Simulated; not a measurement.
# Hf2Ti3N5: what a guessed cell relaxes into

The task: take a trial cell of Hf2Ti3N5 to zero force and stress, then test the end with a random kick.

Method: DFT PBE, scalar-relativistic, plane waves, PAW.

## Step 1: The starting structure

It takes space group R-3m (No. 166, trigonal). The conventional cell has a = 3.100 Å, b = 3.100 Å, c = 37.793 Å, α = 90.00°, β = 90.00°, γ = 120.00°. Hf (site symmetry 3m) is surrounded by 6 N at 2.23 to 2.25 Å. Ti (site symmetry 3m) is surrounded by 6 N at 2.15 to 2.17 Å. Ti (site symmetry -3m) has 6 N at 2.15 Å as nearest neighbours. N (site symmetry 3m) has 6 Ti at 2.15 Å as nearest neighbours. Around N (site symmetry 3m) lie 3 Ti at 2.17 Å and 3 Hf at 2.23 Å. N (site symmetry -3m) has 6 Hf at 2.25 Å as nearest neighbours.

Coordinates:

```xyz
10
Lattice="1.5502 0.8950 12.5977 -1.5502 0.8950 12.5977 0.0000 -1.7900 12.5977" Properties=species:S:1:pos:R:3 pbc="T T T"
Hf    0.0000    0.0000    7.6597
Hf    0.0000    0.0000   30.1334
Ti    0.0000    0.0000   14.9900
Ti    0.0000    0.0000    0.0000
Ti    0.0000    0.0000   22.8031
N     0.0000    0.0000   26.3946
N     0.0000    0.0000   11.3985
N     0.0000    0.0000   34.1770
N     0.0000    0.0000   18.8965
N     0.0000    0.0000    3.6161
```

The start is the relaxed end of an invented cell (made as: elements ordered on the sites of the HfN type, Ti/Hf on Hf (R-3m, No. 166)), taken up again for a closer look.

## Step 2: A first look at the guess

Input file input.yaml:

```yaml
crystal:
  lattice:
    - [1.5502201, 0.89502, 12.5976895]
    - [-1.5502201, 0.89502, 12.5976895]
    - [0.0, -1.79004, 12.5976895]
  atoms:
    - { symbol: Hf, position: [0.202674, 0.202674, 0.202674] }
    - { symbol: Hf, position: [0.797326, 0.797326, 0.797326] }
    - { symbol: Ti, position: [0.396633, 0.396633, 0.396633] }
    - { symbol: Ti, position: [0.0, 0.0, 0.0] }
    - { symbol: Ti, position: [0.603367, 0.603367, 0.603367] }
    - { symbol: "N", position: [0.698397, 0.698397, 0.698397] }
    - { symbol: "N", position: [0.301603, 0.301603, 0.301603] }
    - { symbol: "N", position: [0.904318, 0.904318, 0.904318] }
    - { symbol: "N", position: [0.5, 0.5, 0.5] }
    - { symbol: "N", position: [0.095682, 0.095682, 0.095682] }
basis:
  ecutwfc: 420
kpoints:
  mp_grid: { grid: [6, 6, 6] }
hamiltonian:
  xc: pbe
scf:
  occupations: { method: gaussian, width: 0.1 }
  lower_state_search: "off"
output:
  forces: true
  stress: true
  eigenvalues: true
```

On the command line:

```sh
> dft run input.yaml --threads 4 --pin off --max-ram 8192MiB --backend cpu --events-out ev --progress --plain --runs-dir out
```

The log of the run (excerpt; [...] marks lines left out):

```text
Warning: RAYON_NUM_THREADS=4 ignored (pool sized by the plan → 4); use --threads N
[...]
Pseudopotentials: kind: paw
Pseudopotential: Hf, paw, valence charge 26, recommended cutoff 420 eV (normal), Hf.paw
Pseudopotential: Ti, paw, valence charge 12, recommended cutoff 420 eV (normal), Ti.paw
Pseudopotential: N, paw, valence charge 5, recommended cutoff 420 eV (normal), N.paw
Functional definition: PBE
[...]
Crystal: 10 atoms, lattice volume = 104.874 Å³
Basis set: ecut = 420 eV, 2041 PW (Γ), FFT grids on a1−a3, a2−a3, a3, exchange–correlation on 48×48×180 points (8 copies of the dense FFT grid, shifted against one another)
Bands: 68, of which v1, the nominal top of the filled ones, is band 57 counted from 1 (56 counted from 0)
[...]
Entropy (-TS):   -0.020259 eV (-2.026 meV/atom)
Fermi energy:    19.819548 eV
[...]
--- Forces (eV/Å), atoms counted from 1 ---
  atom   1  Hf     0.00000000     0.00000000    -0.00433563
  atom   2  Hf     0.00000000    -0.00000000     0.00433563
  atom   3  Ti     0.00000000    -0.00000000     0.09369116
  atom   4  Ti     0.00000000     0.00000000     0.00000000
  atom   5  Ti     0.00000000     0.00000000    -0.09369116
  atom   6  N      0.00000000     0.00000000    -0.04468243
  atom   7  N      0.00000000    -0.00000000     0.04468243
  atom   8  N      0.00000000    -0.00000000     0.02111915
[...]
--- Stress (GPa, compression-positive) ---
       -0.198134       0.000000       0.000000
        0.000000      -0.198134       0.000000
        0.000000       0.000000       0.027388
  P = ⅓ Tr σ = -0.1230 GPa (-1.230 kbar)
--- Band table (eV; the first three rows and the last of 32) ---
[...]
```

Wall time 3.8 s (4 threads of Arm Neoverse V2, shared host); peak memory 0.6 GiB.

Read-out: pressure -0.1 GPa, largest force 0.09 eV/Å, gap on this mesh none (metal). The coarse relaxation is skipped.

## Step 3: Spin check on a coarse mesh

input.yaml: that of step 2 with these lines changed.

```diff
@@ -8,5 +8,5 @@
     - { symbol: Hf, position: [0.797326, 0.797326, 0.797326] }
-    - { symbol: Ti, position: [0.396633, 0.396633, 0.396633] }
-    - { symbol: Ti, position: [0.0, 0.0, 0.0] }
-    - { symbol: Ti, position: [0.603367, 0.603367, 0.603367] }
+    - { symbol: Ti, position: [0.396633, 0.396633, 0.396633], spin: 1.0 }
+    - { symbol: Ti, position: [0.0, 0.0, 0.0], spin: 1.0 }
+    - { symbol: Ti, position: [0.603367, 0.603367, 0.603367], spin: 1.0 }
     - { symbol: "N", position: [0.698397, 0.698397, 0.698397] }
@@ -29 +29,4 @@
   eigenvalues: true
+  populations: true
+magnetization:
+  spin_polarized: true
```

On the command line:

```sh
> dft run input.yaml --threads 4 --pin off --max-ram 8192MiB --backend cpu --events-out ev --progress --plain --runs-dir out
```

The log of the run (excerpt; [...] marks lines left out):

```text
[...]
SCF converged after 18 iterations
Magnetization: -0.0000 μB (56.5000 up, 56.5000 down)
Absolute magnetization: 0.0000 μB (∫|ρ↑−ρ↓|, with the PAW one-centre terms)
Spin contamination: 0.0000 ħ² per cell (⟨S²⟩ above its minimum at these occupations)
[...]
Free energy (F): -40878.424147 eV
[...]
E sigma→0 (E₀):  -40878.414017 eV
Entropy (-TS):   -0.020259 eV (-2.026 meV/atom)
Fermi energy:    19.819537 eV
[...]
--- Löwdin populations: 10 sites ---
  site symbol       q [e]    m [muB]
     0     Hf     25.2957    -0.0000
     1     Hf     25.2957    -0.0000
     2     Ti     11.1282     0.0000
     3     Ti     11.1282    -0.0000
     4     Ti     11.1282     0.0000
     5      N      5.8007     0.0000
     6      N      5.8007     0.0000
     7      N      5.7241    -0.0000
     8      N      5.6720     0.0000
     9      N      5.7241    -0.0000
  spilling = 0.002677 (of n_electrons = 113.000000)
```

It took 13 s on 4 threads of Arm Neoverse V2, shared host; peak memory 0.73 GiB.

By site:

```csv
atom,Löwdin electrons
Hf1,25.30
Hf2,25.30
Ti3,11.13
Ti4,11.13
Ti5,11.13
N6,5.80
N7,5.80
N8,5.72
N9,5.67
N10,5.72
```

The Löwdin counts miss 0.30 of the 113 electrons, which the atomic orbitals do not span, so they are no charges.

The same cell is solved with trial moments on Ti. The largest site moment that stays is 0.00 μB and the cell's total 0.00 μB. The workflow keeps spin only above 0.25 μB on a site, so the next run goes without spin.

## Step 4: Full relaxation

Input file input.yaml:

```yaml
crystal:
  lattice:
    - [1.5502201, 0.89502, 12.5976895]
    - [-1.5502201, 0.89502, 12.5976895]
    - [0.0, -1.79004, 12.5976895]
  atoms:
    - { symbol: Hf, position: [0.202674, 0.202674, 0.202674] }
    - { symbol: Hf, position: [0.797326, 0.797326, 0.797326] }
    - { symbol: Ti, position: [0.396633, 0.396633, 0.396633] }
    - { symbol: Ti, position: [0.0, 0.0, 0.0] }
    - { symbol: Ti, position: [0.603367, 0.603367, 0.603367] }
    - { symbol: "N", position: [0.698397, 0.698397, 0.698397] }
    - { symbol: "N", position: [0.301603, 0.301603, 0.301603] }
    - { symbol: "N", position: [0.904318, 0.904318, 0.904318] }
    - { symbol: "N", position: [0.5, 0.5, 0.5] }
    - { symbol: "N", position: [0.095682, 0.095682, 0.095682] }
basis:
  ecutwfc: 420
kpoints:
  mp_grid: { grid: [12, 12, 12] }
hamiltonian:
  xc: pbe
scf:
  occupations: { method: gaussian, width: 0.1 }
output:
  forces: true
  stress: true
  eigenvalues: true
relax:
  adjacent_minimum: "off"
  f_tol: 0.01
  max_steps: 80
  cell: { stress_tol: 0.05 }
```

On the command line:

```sh
> dft run input.yaml --threads 4 --pin off --max-ram 8192MiB --backend cpu --events-out ev --progress --plain --runs-dir out
```

The log of the run:

```text
Warning: RAYON_NUM_THREADS=4 ignored (pool sized by the plan → 4); use --threads N
basis.fft_grid_basis auto: the FFT boxes are laid along the combinations [[1, 0, -1], [0, 1, -1], [0, 0, 1]] of the cell's own vectors, 3.100, 3.100 and 12.724 Å long. The dense box has 24×24×90 points. Along the cell's own vectors, as sized, it would have 90×90×90, 14.06 times as many. Of the 12 symmetry operations that the crystal satisfies within crystal.symmetry.tolerance (time reversal apart; of a slab, those that keep its plane) the dense box along the cell's own vectors carries 12, and the one as laid loses 8 of those. basis.fft_grid_basis: typed keeps the cell's own vectors: state it where this run's energies or levels are differenced outside the engine with another run's, or held beside a run that keeps those vectors.
Engine: dft, aarch64-unknown-linux-gnu
[... 5 set-up lines as earlier in the session ...]
  parameter kappa = 0.804
  parameter beta = 0.06672455060314922
  exchange = pbe_x(kappa = kappa, mu = beta*pi^2/3)
  correlation = pbe_c(beta = beta)
Crystal: 10 atoms, lattice volume = 104.874 Å³
Basis set: ecut = 420 eV, 2041 PW (Γ), FFT grids on a1−a3, a2−a3, a3, exchange–correlation on 48×48×180 points (8 copies of the dense FFT grid, shifted against one another)
Bands: 68, of which v1, the nominal top of the filled ones, is band 57 counted from 1 (56 counted from 0)
Symmetry: 12 space group operations
Space group: R-3m (ITA 166), of the structure as read, at distance tolerance 4.7e-5 Å
k-points: 189 of 1728
Non-local potential: Hf, projectors of the file, l = 0: 3, l = 1: 2, l = 2: 2, l = 3: 3
Non-local potential: Ti, projectors of the file, l = 0: 3, l = 1: 2, l = 2: 3, l = 3: 1
Non-local potential: N, projectors of the file, l = 0: 2, l = 1: 2, l = 2: 1
PAW form: soft (Blöchl's): semilocal exchange-correlation on the pseudo side does not see the compensation charge
PAW one-centre angular grid: Hf, 590 points (default); XC on 64 Gauss nodes
PAW one-centre angular grid: Ti, 590 points (default); XC on 64 Gauss nodes
PAW one-centre angular grid: N, 110 points (default); XC on 64 Gauss nodes
Initial density: superposition of atomic densities (neutral atoms: chi_scale 0, normalization atom), corrected by the library's trained network
Initial wavefunctions: pseudopotential atomic-orbital guess
Functional: x = pbe(κ = 0.804, μ = 0.2195149727645171), c = pbe(β = 0.06672455060314922)
SCF iter   1: F=—  HF=-40878.433702 eV  |F-HF|=—  |Δ(HF+E_count)|=         —  Δρ=8.48e-3  dr2=1.13e0  ethr=1.77e-3  ⟨swp⟩=4.9  Hψ=41005  notcnv=0
preconditioner: auto → Kerker (q_TF=auto, 2.762 Å⁻¹)  [metal: Δε(μ)=0.006 eV  Ē_g=17.663 eV  σ=0.100 eV  W_gap=0.03  n_scr=46 (ndim 8)  ℏωp=36.8 eV  f_vac=0.000  D(μ)=3.11/eV (n_scr^D=8)]
SCF iter   2: F=—  HF=-40878.409826 eV  |F-HF|=—  |Δ(HF+E_count)|=   2.39e-2  Δρ=4.88e-3  dr2=5.31e-1  ethr=9.99e-4  ⟨swp⟩=1.0  Hψ=14932  notcnv=0
SCF iter   3: F=—  HF=-40878.390333 eV  |F-HF|=—  |Δ(HF+E_count)|=   1.95e-2  Δρ=1.44e-3  dr2=2.58e-2  ethr=4.70e-4  ⟨swp⟩=1.2  Hψ=12494  notcnv=0
SCF iter   4: F=—  HF=-40878.388641 eV  |F-HF|=—  |Δ(HF+E_count)|=   1.69e-3  Δρ=1.05e-3  dr2=2.64e-3  ethr=2.29e-5  ⟨swp⟩=2.0  Hψ=15952  notcnv=0
SCF iter   5: F=—  HF=-40878.387661 eV  |F-HF|=—  |Δ(HF+E_count)|=   9.80e-4  Δρ=4.44e-4  dr2=3.70e-4  ethr=2.34e-6  ⟨swp⟩=2.0  Hψ=18485  notcnv=0
SCF iter   6: F=—  HF=-40878.387581 eV  |F-HF|=—  |Δ(HF+E_count)|=   7.98e-5  Δρ=1.16e-4  dr2=2.47e-5  ethr=3.27e-7  ⟨swp⟩=2.0  Hψ=19084  notcnv=0
SCF iter   7: F=—  HF=-40878.387521 eV  |F-HF|=—  |Δ(HF+E_count)|=   6.09e-5  Δρ=3.43e-5  dr2=1.77e-6  ethr=2.19e-8  ⟨swp⟩=2.0  Hψ=20847  notcnv=0  defer=263
SCF iter   8: F=—  HF=-40878.387519 eV  |F-HF|=—  |Δ(HF+E_count)|=   1.32e-6  Δρ=9.74e-6  dr2=9.06e-8  ethr=8.85e-11  ⟨swp⟩=9.0  Hψ=64589  notcnv=0
SCF iter   9: F=-40878.387519 eV  HF=-40878.387519 eV  |F-HF|=1.12e-8  |Δ(HF+E_count)|=   2.60e-8  Δρ=3.30e-6  dr2=1.38e-8  ethr=8.02e-11  ⟨swp⟩=4.2  Hψ=44079  notcnv=0
SCF 1 converged in 9 iterations: F = -40878.387519 eV  dr2 = 1.38e-8
relax step   1: F+E_penalty+E_count = -40878.38751925 eV  Δ(F+E_penalty+E_count) = +0.000e0 eV  max|allowed force component| = 4.511e-3 eV/Å  Δτ_max = 0.0000 Å  P = -0.030 GPa  Ω = 104.874 Å³  (9 SCF iters, dr2 threshold 1.00e-7 eV, accepted)
Initial density: handed on by an earlier stage of this run
Initial wavefunctions: pseudopotential atomic-orbital guess (no wavefunctions were taken with the density)
iter 1 solved again at ethr=8.10e-8 eV; its pass at ethr=3.10e-3 eV (dr2=9.15e-5 eV) is discarded
SCF iter   1: F=—  HF=-40878.387587 eV  |F-HF|=—  |Δ(HF+E_count)|=         —  Δρ=3.05e-6  dr2=1.08e-8  ethr=8.10e-8  ⟨swp⟩=3.2  Hψ=73742  notcnv=0
eigensolver tolerance schedule: the retry pair's looser diagonalisation over-reported the residual by 8472.09 of it (diagonalisation noise at 0.28 of the residual, at the tolerance the schedule requests for it); recorded, not acted on — ethr = c·dr2/N_el stays at c = 1.0e-1
preconditioner: auto → Kerker (q_TF=auto, 2.762 Å⁻¹)  [metal: Δε(μ)=0.003 eV  Ē_g=17.776 eV  σ=0.100 eV  W_gap=0.02  n_scr=46 (ndim 8)  ℏωp=36.8 eV  f_vac=0.000  D(μ)=3.54/eV (n_scr^D=26)]
SCF iter   2: F=—  HF=-40878.387519 eV  |F-HF|=—  |Δ(HF+E_count)|=   6.80e-5  Δρ=2.68e-6  dr2=9.52e-9  ethr=9.56e-12  ⟨swp⟩=3.3  Hψ=33648  notcnv=0
SCF iter   3: F=—  HF=-40878.387519 eV  |F-HF|=—  |Δ(HF+E_count)|=  8.00e-10  Δρ=1.23e-6  dr2=2.43e-9  ethr=8.43e-12  ⟨swp⟩=2.6  Hψ=19546  notcnv=0
SCF iter   4: F=—  HF=-40878.387519 eV  |F-HF|=—  |Δ(HF+E_count)|=  5.53e-10  Δρ=4.48e-7  dr2=3.19e-10  ethr=2.15e-12  ⟨swp⟩=2.0  Hψ=19928  notcnv=0
SCF iter   5: F=—  HF=-40878.387519 eV  |F-HF|=—  |Δ(HF+E_count)|=  1.46e-11  Δρ=2.88e-7  dr2=1.61e-10  ethr=1.00e-12  ⟨swp⟩=2.0  Hψ=21867  notcnv=0
SCF iter   6: F=-40878.387519 eV  HF=-40878.387519 eV  |F-HF|=3.64e-11  |Δ(HF+E_count)|=  4.37e-11  Δρ=1.01e-7  dr2=3.94e-11  ethr=1.00e-12  ⟨swp⟩=4.9  Hψ=45243  notcnv=0
SCF 2 converged in 6 iterations: F = -40878.387519 eV  dr2 = 3.94e-11
relax step   2: F+E_penalty+E_count = -40878.38751926 eV  Δ(F+E_penalty+E_count) = -8.506e-9 eV  max|allowed force component| = 4.466e-3 eV/Å  Δτ_max = 0.0000 Å  P = -0.030 GPa  Ω = 104.874 Å³  stress off target by 3.47e-2 GPa  SCF on the basis re-selected at this cell (its energy is not comparable with the rows above)  (6 SCF iters)
basis re-selected at this cell: Δ(F+E_penalty+E_count) = -8.506e-9 eV, ΔP = +0.000 GPa vs the last step (what re-selecting the basis moved, of the pressure what is left beyond the Pulay correction that the steps carried, after the strain that the cell walked since its last selection, with what the two solves' SCF thresholds leave and, on support functions, any second-order correction that the steps lacked; it is no measure of the basis error at this ecutwfc). This SCF's stress stands 3.47e-2 GPa from its target on what of the cell is left free (relax.cell.stress_tol is 5.00e-2 GPa) and its largest allowed force component is 4.47e-3 eV/Å (relax.f_tol is 1.00e-2 eV/Å): within both
SCF converged after 6 iterations
Free energy (F): -40878.387519 eV
Harris-Foulkes:  -40878.387519 eV  (|F-HF|=3.64e-11)
Internal energy: -40878.369814 eV  (E = F + TS)
E sigma→0 (E₀):  -40878.378667 eV
Entropy (-TS):   -0.017705 eV (-1.771 meV/atom)
Fermi energy:    19.789296 eV
--- Per-component energies (eV) ---
  E_band       = -22.684178
  E_kinetic    = 2330.278579
  E_local      = -16722.112538  (includes V_loc(G=0)·N_el)
  E_nonlocal   = -2241.888561
  E_hartree    = 7831.650049
  E_xc         = -1202.206439
  E_vxc        = -1293.295705  (∫ρ·V_xc dr)
  E_paw        = -17632.234977  (= ΣΔE_a)
  E_vpaw       = 2241.032688  (= ΣTr[D̂ρ^β])
  E_aug_tail   = 0.000752  (compensation charges beyond the density's cutoff)
  E_ewald      = -13241.856681
  E_smearing   = -0.017705  (= −TS)
  E_closure    = 0.000000  (closes the sum)
  Σ components = -40878.387519   (vs F -40878.387519, Δ=0.00e0)
--- Forces (eV/Å), atoms counted from 1 ---
  atom   1  Hf     0.00000000     0.00000000     0.00446611
  atom   2  Hf     0.00000000    -0.00000000    -0.00446611
  atom   3  Ti     0.00000000    -0.00000000     0.00107123
  atom   4  Ti    -0.00000000     0.00000000     0.00000000
  atom   5  Ti     0.00000000     0.00000000    -0.00107123
  atom   6  N      0.00000000     0.00000000    -0.00116238
  atom   7  N      0.00000000    -0.00000000     0.00116238
  atom   8  N      0.00000000    -0.00000000    -0.00156826
  atom   9  N      0.00000000     0.00000000     0.00000000
  atom  10  N      0.00000000     0.00000000     0.00156826
  max |Σ_I F_I| component: 1.08e-18 eV/Å
--- Stress (GPa, compression-positive) ---
       -0.034654       0.000000       0.000000
        0.000000      -0.034654       0.000000
       -0.000000       0.000000      -0.021265
  P = ⅓ Tr σ = -0.0302 GPa (-0.302 kbar)
--- Band table (eV; the first three rows and the last of 189) ---
  k-point 0: bands = ["-42.8373", "-42.8129", "-38.0880", "-38.0578", "-38.0181", "-14.6111", "-14.4126", "-14.1876", "-14.1874", "-14.1874", "-14.1710", "-14.1710", "-14.1363", "-14.1363", "-11.9875", "-11.5394", "-11.2482", "-11.2482", "-11.2197", "-11.2197", "2.5054", "3.4183", "3.4512", "4.7119", "4.9579", "7.2332", "7.2537", "7.2537", "7.2751", "7.2811", "7.2935", "7.2935", "7.3291", "7.3291", "7.3503", "7.3503", "7.3682", "7.3691", "7.3761", "11.5742", "12.2843", "14.1987", "14.1987", "14.3976", "14.3976", "14.7897", "14.9213", "15.7351", "15.7351", "15.7617", "15.7617", "17.4178", "17.4178", "17.5004", "19.1797", "19.1797", "19.3103", "19.9478", "19.9478", "20.0810", "20.2022", "20.3275", "20.3275", "20.8193", "20.8193", "21.4877", "21.4877", "21.5056"]
  k-point 1: bands = ["-42.8330", "-42.8093", "-38.0841", "-38.0550", "-38.0163", "-14.6006", "-14.4119", "-14.2208", "-14.2064", "-14.1959", "-14.1762", "-14.1675", "-14.1555", "-14.1382", "-11.9688", "-11.5380", "-11.3098", "-11.2834", "-11.2655", "-11.2298", "2.6377", "3.4775", "3.5417", "4.6634", "4.9406", "7.2390", "7.2554", "7.2575", "7.2780", "7.2847", "7.2961", "7.2962", "7.3251", "7.3277", "7.3466", "7.3497", "7.3625", "7.3629", "7.3741", "11.7077", "12.3650", "14.1921", "14.2286", "14.4094", "14.4836", "14.4882", "14.6742", "15.5053", "15.6570", "15.9283", "15.9844", "16.7189", "17.1011", "17.1309", "19.1685", "19.4057", "19.4304", "19.6339", "19.9238", "20.1158", "20.5929", "20.6509", "20.7461", "20.9617", "21.0229", "21.2943", "21.3933", "21.5012"]
  k-point 2: bands = ["-42.8209", "-42.7994", "-38.0732", "-38.0472", "-38.0115", "-14.5721", "-14.4162", "-14.2892", "-14.2646", "-14.2175", "-14.2076", "-14.1903", "-14.1663", "-14.1447", "-11.9189", "-11.5683", "-11.4611", "-11.4303", "-11.3099", "-11.2597", "2.9966", "3.6838", "3.7293", "4.5487", "4.8854", "7.2534", "7.2630", "7.2678", "7.2862", "7.2940", "7.3027", "7.3036", "7.3180", "7.3236", "7.3376", "7.3419", "7.3459", "7.3545", "7.3687", "12.0770", "12.6011", "13.7360", "14.1393", "14.2717", "14.3008", "14.5711", "14.7382", "15.1719", "15.3099", "15.8450", "15.8815", "16.0821", "16.4425", "16.5108", "18.5195", "19.2805", "19.7872", "20.1136", "20.1996", "20.2730", "20.3707", "20.9922", "20.9998", "21.2405", "21.3995", "21.5041", "21.8367", "21.8924"]
  k-point 188: bands = ["-42.8373", "-42.8129", "-38.0880", "-38.0578", "-38.0181", "-14.6117", "-14.4112", "-14.1885", "-14.1874", "-14.1874", "-14.1710", "-14.1710", "-14.1363", "-14.1363", "-11.9873", "-11.5395", "-11.2482", "-11.2482", "-11.2197", "-11.2197", "2.5607", "3.0525", "4.1187", "4.1725", "5.1417", "7.2315", "7.2537", "7.2537", "7.2745", "7.2816", "7.2935", "7.2935", "7.3291", "7.3291", "7.3503", "7.3503", "7.3682", "7.3691", "7.3833", "11.3412", "13.2179", "13.2772", "14.0859", "14.0859", "14.8715", "14.8715", "14.8822", "14.8822", "16.4022", "16.6783", "16.6915", "16.6915", "16.8892", "16.8892", "19.2709", "19.2709", "19.6352", "19.6941", "19.7332", "19.7332", "20.7292", "20.8670", "20.8670", "20.8751", "21.0276", "21.0276", "21.0990", "21.0990"]
--- Relaxed structure (1 steps of the walk, 1 accepted, 1 SCFs on fresh bases) ---
  F+E_penalty+E_count = -40878.38751926 eV   max|allowed force component| = 4.466e-3 eV/Å   (the final SCF, on the basis selected at the relaxed cell)
  cell:  # Å, volume = 104.8741 Å³
    - [1.5502201068951469, 0.895019996019087, 12.5976895]
    - [-1.5502201068951469, 0.895019996019087, 12.5976895]
    - [0.0, -1.7900399920381687, 12.5976895]
  atoms:
    - { symbol: Hf, position: [0.20267399999999994, 0.20267399999999994, 0.20267399999999997] }
    - { symbol: Hf, position: [0.7973259999999999, 0.7973259999999999, 0.7973259999999999] }
    - { symbol: Ti, position: [0.3966329999999999, 0.3966329999999999, 0.3966329999999999] }
    - { symbol: Ti, position: [0.0, 0.0, 0.0] }
    - { symbol: Ti, position: [0.6033669999999998, 0.6033669999999998, 0.603367] }
    - { symbol: N, position: [0.6983969999999998, 0.6983969999999998, 0.6983969999999998] }
    - { symbol: N, position: [0.30160299999999995, 0.30160299999999995, 0.301603] }
    - { symbol: N, position: [0.9043179999999997, 0.9043179999999997, 0.9043179999999997] }
    - { symbol: N, position: [0.4999999999999999, 0.4999999999999999, 0.4999999999999999] }
    - { symbol: N, position: [0.09568199999999999, 0.09568199999999999, 0.09568199999999999] }
```

Run time: 41 s. Hardware: 4 threads of Arm Neoverse V2, shared host; peak memory 1.2 GiB.

Step by step:

| step | E - E(step 1) (eV/cell) | largest force component (eV/Å) | pressure (GPa) | volume (Å³) |
| --- | --- | --- | --- | --- |
| 1 | 0.0000 | 0.0045 | -0.03 | 104.87 |
| 2 | 0.0000 | 0.0045 | -0.03 | 104.87 |

Step 1 is the start. Step 2 repeats the geometry before it on a plane-wave basis chosen anew for that cell, so its energy need not be comparable with the rows above.

Lengths and angles in the start's conventional setting:

|  | before | after | change |
| --- | --- | --- | --- |
| a (Å) | 3.100 | 3.100 | 0.0 % |
| b (Å) | 3.100 | 3.100 | 0.0 % |
| c (Å) | 37.793 | 37.793 | 0.0 % |
| volume (Å³/atom) | 10.49 | 10.49 | 0.0 % |
| shortest distance (Å) | 2.151 | 2.151 | 0.0 % |
| space group (0.01 Å) | R-3m | R-3m | same |

The run keeps the 12 symmetry operations of the start, so it could not have lowered the symmetry.

[end of part 1 of 2]
